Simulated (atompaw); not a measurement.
**A PAW (atompaw) potential for Pr, from input to tests**

Do these settings give a usable potential? It is generated, then checked for scattering, ghosts and hardness.

Method: atompaw 4.2.0.5, PBE, scalar-relativistic.

## 1. Starting point

Typed settings, in words:

- element: praseodymium (Pr, Z = 59)
- type: PAW
- frozen core: [Kr] 4d10
- valence charge: 13
- reference configuration: 4f2 5s2 5p6 5d1 6s2 6p0
- partial waves: 5s (bound); 6s (bound); 5p (bound); 6p (bound, empty); 5d (bound); 5d channel at 7.44 Ry; 4f (bound); 4f channel at 4.2 Ry
- local potential: bessel scheme, radius 2.20 bohr
- core correction: smooth core density matched at 1.95 bohr
- augmentation charge: besselshape compensation charge, radius 2.80 bohr; PAW radius 2.85 bohr; waves and projectors: bloechl

The nodes and maxima of the atom's own shells, from an earlier all-electron run, set the scale for the radii.

All-electron outer shells of the reference configuration (PBE, scalar-relativistic, ld1.x):

```tsv
shell	level (eV)	outermost node (bohr)	outermost maximum (bohr)
4p	-221.93	0.32	0.60
4d	-116.88	0.30	0.64
5s	-42.17	0.73	1.33
5p	-23.97	0.79	1.51
4f	-6.22	–	0.68
6s	-3.81	1.78	3.66
5d	-3.00	0.90	2.11
6p	-1.34	2.11	4.82
```

## 2. Generation

Pr.input reads:

```
Pr 59
GGA-PBE scalarrelativistic loggrid 2001 logderivrange -5 5 251
6 6 5 4 0 0
6 1 0
5 2 1
4 3 2
0 0 0
c
c
c
c
v
v
c
c
c
v
v
c
c
v
v
3
2.85 2.80 2.20 1.95
n
n
y
7.44
n
y
4.2
n
bloechl besselshape
bessel
PWSCFOUT
UPFDX 0.0125d0 UPFXMIN -7.d0 UPFZMESH 59.d0
END
```

Started as:

```
$ atompaw < Pr.input > Pr.log
```

Output in the file Pr (summary file):

```text
 Completed calculations for Pr (AE)

 Exchange-correlation type: GGA, Perdew-Burke-Ernzerhof

 Radial integration grid is logarithmic 
 r0 =   1.1407368E-04 h =   6.7303470E-03   n =      2001 rmax =   8.0000000E+01

 Scalar relativistic calculation

 AEatom converged in  35 iterations
   nz     =  59.00
   delta  =       1.861870433301E-14

 All Electron Orbital energies:         
  n  l      occupancy      energy
  1  0      2.0000000E+00 -3.0739684E+03
  2  0      2.0000000E+00 -4.9492713E+02
  3  0      2.0000000E+00 -1.0721605E+02
  4  0      2.0000000E+00 -2.1708507E+01
  5  0      2.0000000E+00 -3.0993116E+00
  6  0      2.0000000E+00 -2.7983099E-01
  2  1      6.0000000E+00 -4.4286802E+02
  3  1      6.0000000E+00 -9.0730794E+01
  4  1      6.0000000E+00 -1.6311578E+01
  5  1      6.0000000E+00 -1.7619635E+00
  6  1      0.0000000E+00 -9.8837805E-02
  3  2      1.0000000E+01 -6.7593037E+01
  4  2      1.0000000E+01 -8.5901940E+00
  5  2      1.0000000E+00 -2.2050766E-01
  4  3      2.0000000E+00 -4.5683495E-01

 Total energy
   Total                    :   -18474.57745968940799

 ---
 Completed calculations for Pr (SC)

 Exchange-correlation type: GGA, Perdew-Burke-Ernzerhof

 Radial integration grid is logarithmic 
 r0 =   1.1407368E-04 h =   6.7303470E-03   n =      2001 rmax =   8.0000000E+01

 Scalar relativistic calculation

 SCatom converged in   4 iterations
   nz     =  59.00
   delta  =       2.608177711470E-15

 Valence Electron Orbital energies:         
  n  l      occupancy      energy
   5  0      2.0000000E+00 -3.0993116E+00
   6  0      2.0000000E+00 -2.7983099E-01
   5  1      6.0000000E+00 -1.7619635E+00
   6  1      0.0000000E+00 -9.8837805E-02
   5  2      1.0000000E+00 -2.2050766E-01
   4  3      2.0000000E+00 -4.5683495E-01

 Total energy
   Total                    :   -18474.57745969624739
   Valence                  :     -507.84750073834709

 PAW parameters: 
       lmax =            3
         rc =    2.8589841735363035     
        irc =         1506
   rc_shape =    2.8018348965108939     
    rc_vloc =    2.2137802219011222     
    rc_core =    1.9611846007622789     
   Vloc: truncated form - Vps(r)=A.sin(qr)/r for r<rc
   Projector type: Bloechl + Gram-Schmidt ortho.
   Bessel compensation charge shape zeroed at   2.8018E+00

 Number of basis functions     8
 No.   n  nodes  l      Energy         Cp coeff         Occ
  1    5    4    0   -0.3099312E+01  0.6709991E+00  0.2000000E+01
  2    6    5    0   -0.2798310E+00 -0.1639752E+01  0.2000000E+01
  3    5    3    1   -0.1761964E+01  0.1734027E+01  0.6000000E+01
  4    6    4    1   -0.9883780E-01  0.1053836E+01  0.0000000E+00
  5    5    2    2   -0.2205077E+00  0.1344487E+01  0.1000000E+01
  6  999    3    2    0.7440000E+01 -0.3415022E+02  0.0000000E+00
  7    4    0    3   -0.4568350E+00  0.1289626E+02  0.2000000E+01
  8  999    1    3    0.4200000E+01 -0.6745385E+00  0.0000000E+00

 Eigenvalues of overlap operator (in the basis of projectors):
    1        2.40476915E-01
    2        3.09880810E-01
    3        8.75096388E-01
    4        9.22170838E-01
    5        2.63516805E+00
    6        9.17710888E+00
    7        3.89972883E+01
    8        7.96650853E+02

 Orbital leakage outside PAW augmentation regions
   orb  is_core?  %out_of_sphere
   1 0    T           0.00
   2 0    T          -0.00
   3 0    T          -0.00
   4 0    T           0.00
   5 0    F           1.16
   6 0    F          85.44
   2 1    T           0.00
   3 1    T          -0.00
   4 1    T           0.00
   5 1    F           4.65
   6 1    F          95.63
   3 2    T           0.00
   4 2    T           0.00
   5 2    F          43.20
   4 3    F           1.56

 Summary of PAW energies
   Total valence energy     :   -507.84749906706958
   Smooth energy            :     24.96230045227861
   One center               :   -532.80979951934819
   Smooth kinetic           :     22.48766555571850
   Vloc energy              :      8.23589877117845
   Smooth exch-corr         :    -12.45383990325979
   One-center xc            :   -418.41088483282982
```

It took 12 s on 1 thread of Intel Xeon Platinum 8488C, shared host.

Partial waves on a coarse radial grid (AE all-electron, PS pseudo):

```csv
r (bohr),4f AE,4f PS,5d AE,5d PS
0.110,0.0607,0.0001,0.1482,0.0005
0.219,0.3092,0.0012,0.1254,0.0039
0.329,0.6011,0.0056,-0.0731,0.0130
0.438,0.8171,0.0161,-0.2271,0.0295
0.548,0.9386,0.0356,-0.2749,0.0550
0.658,0.9790,0.0652,-0.2326,0.0896
0.767,0.9658,0.1041,-0.1381,0.1325
0.877,0.9216,0.1506,-0.0203,0.1829
0.987,0.8617,0.2007,0.1006,0.2384
1.096,0.7964,0.2496,0.2125,0.2963
1.206,0.7299,0.2940,0.3122,0.3548
1.315,0.6662,0.3299,0.3959,0.4106
1.425,0.6053,0.3557,0.4648,0.4625
1.535,0.5485,0.3703,0.5189,0.5082
1.644,0.4965,0.3741,0.5594,0.5462
1.754,0.4484,0.3685,0.5887,0.5765
1.863,0.4050,0.3552,0.6080,0.5984
1.973,0.3653,0.3363,0.6192,0.6127
2.083,0.3295,0.3138,0.6236,0.6197
2.192,0.2975,0.2897,0.6226,0.6205
2.302,0.2685,0.2650,0.6173,0.6163
2.412,0.2425,0.2412,0.6086,0.6082
2.521,0.2194,0.2190,0.5975,0.5973
2.631,0.1985,0.1984,0.5843,0.5843
2.740,0.1799,0.1799,0.5698,0.5698
2.850,0.1631,0.1631,0.5543,0.5543
```

## 3. Does it scatter like the atom?

Taken from the files of the generation run. The phase is arctan(r·u′/u) with u = r·R, unwrapped, with energies in Ry. A pole is an energy at which the radial function vanishes at the test radius. The pseudo phase is shifted by a multiple of π to meet the all-electron one at the reference energy. Levels narrower than the energy grid can be missing from the poles. The last column is the largest difference on the grid between −1 and +1 Ry.

| channel | radius (bohr) | reference (Ry) | poles AE | poles PS | window around the reference with phases within 0.05 rad (Ry) | largest difference near zero (rad) |
| --- | --- | --- | --- | --- | --- | --- |
| s | 2.86 | -0.28 | -2.99, 3.27 | -2.99, 3.03 | below 4.1 | 0.009 |
| p | 2.86 | -0.10 | -1.49, 4.61 | -1.49, 4.45 | the whole range | 0.002 |
| d | 2.86 | -0.22 | 0.73 | 0.71 | below 2.6 | 0.006 |
| f | 2.86 | -0.46 | -0.40, 3.54 | -0.40, 3.56 | below 0.9 | 0.063 |

Phases (rad) along the scan:

```csv
E (Ry),f AE,f PS,s AE,s PS
-5.00,1.422,1.422,1.385,1.385
-4.52,1.415,1.415,1.367,1.367
-4.04,1.407,1.407,1.337,1.336
-3.56,1.397,1.398,1.254,1.254
-3.08,1.386,1.387,-1.409,-1.409
-2.60,1.372,1.373,-1.728,-1.728
-2.12,1.354,1.356,-1.790,-1.790
-1.64,1.330,1.332,-1.843,-1.843
-1.16,1.290,1.293,-1.913,-1.913
-0.68,1.157,1.163,-2.029,-2.029
-0.20,-1.801,-1.795,-2.277,-2.277
0.28,-1.939,-1.925,-2.971,-2.974
0.76,-2.117,-2.082,-3.961,-3.970
1.24,-2.592,-2.472,-4.361,-4.370
1.72,-3.763,-3.584,-4.522,-4.532
2.20,-4.357,-4.309,-4.608,-4.619
2.68,-4.558,-4.542,-4.663,-4.678
3.16,-4.658,-4.652,-4.704,-4.724
3.64,-4.725,-4.723,-4.738,-4.768
4.12,-4.782,-4.782,-4.769,-4.818
4.60,-4.841,-4.840,-4.802,-4.894
```

## 4. Plane-wave convergence, by spherical Bessel functions

This step uses the generator's waves and projectors in a separate script. Basis: spherical Bessel functions vanishing at 20 bohr, q² up to the cutoff; potential fixed at the reference.

All-electron valence levels (Ry): 5s -3.0993, 6s -0.2798, 5p -1.7620, 6p -0.0988, 5d -0.2205, 4f -0.4568. The lowest levels of each channel (Ry) by cutoff; the last column sums, over occupied levels, occupation times the distance from the level at 400 Ry. A positive value at high cutoff is not a bound level.

| cutoff (Ry) | s #1 | s #2 | p #1 | p #2 | d #1 | f #1 | Σ f·Δε (mRy) |
| --- | --- | --- | --- | --- | --- | --- | --- |
| 8 | -3.0887 | -0.2792 | -1.7112 | -0.0921 | -0.1418 | 0.0916 | 1503.0 |
| 12 | -3.0988 | -0.2798 | -1.7567 | -0.0980 | -0.2175 | 0.0916 | 1132.5 |
| 18 | -3.0993 | -0.2798 | -1.7618 | -0.0988 | -0.2205 | -0.3603 | 194.0 |
| 25 | -3.0993 | -0.2798 | -1.7619 | -0.0988 | -0.2205 | -0.4514 | 10.9 |
| 30 | -3.0993 | -0.2798 | -1.7620 | -0.0988 | -0.2205 | -0.4557 | 2.2 |
| 35 | -3.0993 | -0.2798 | -1.7620 | -0.0988 | -0.2205 | -0.4566 | 0.5 |
| 45 | -3.0993 | -0.2798 | -1.7620 | -0.0988 | -0.2205 | -0.4568 | 0.0 |
| 400 | -3.0993 | -0.2798 | -1.7620 | -0.0988 | -0.2205 | -0.4568 | 0.0 |

The sum stays within 10 mRy from 30 Ry and within 1 mRy from 35 Ry. The sum leaves out empty levels, which can need more. Ghost test: no level below the all-electron spectrum of its channel (s, p, d, f tested).

## 5. Results

| quantity | value |
| --- | --- |
| cutoffs for 10 and 1 mRy, occupied levels | 30 Ry and 35 Ry |
| bound ghosts | none found |
| largest phase difference near zero energy, channels read | 0.063 rad |
| lowest eigenvalue of the overlap (Bessel basis) | 0.405 (s) |
| share of valence orbitals outside the PAW sphere | 5s 1 %, 6s 85 %, 5p 5 %, 6p 96 %, 5d 43 %, 4f 2 % |
| UPF file | written |

**Reading.** The potential is soft on the atom at that tolerance: the looser tolerance needs 30 Ry. The slowest occupied level is 4f: taken alone it needs 35 Ry to come within 1 mRy, against 15 Ry for 5p. It is free of bound ghosts as far as tested. Of the channels read, f scatters worst near zero energy, by up to 0.06 rad.
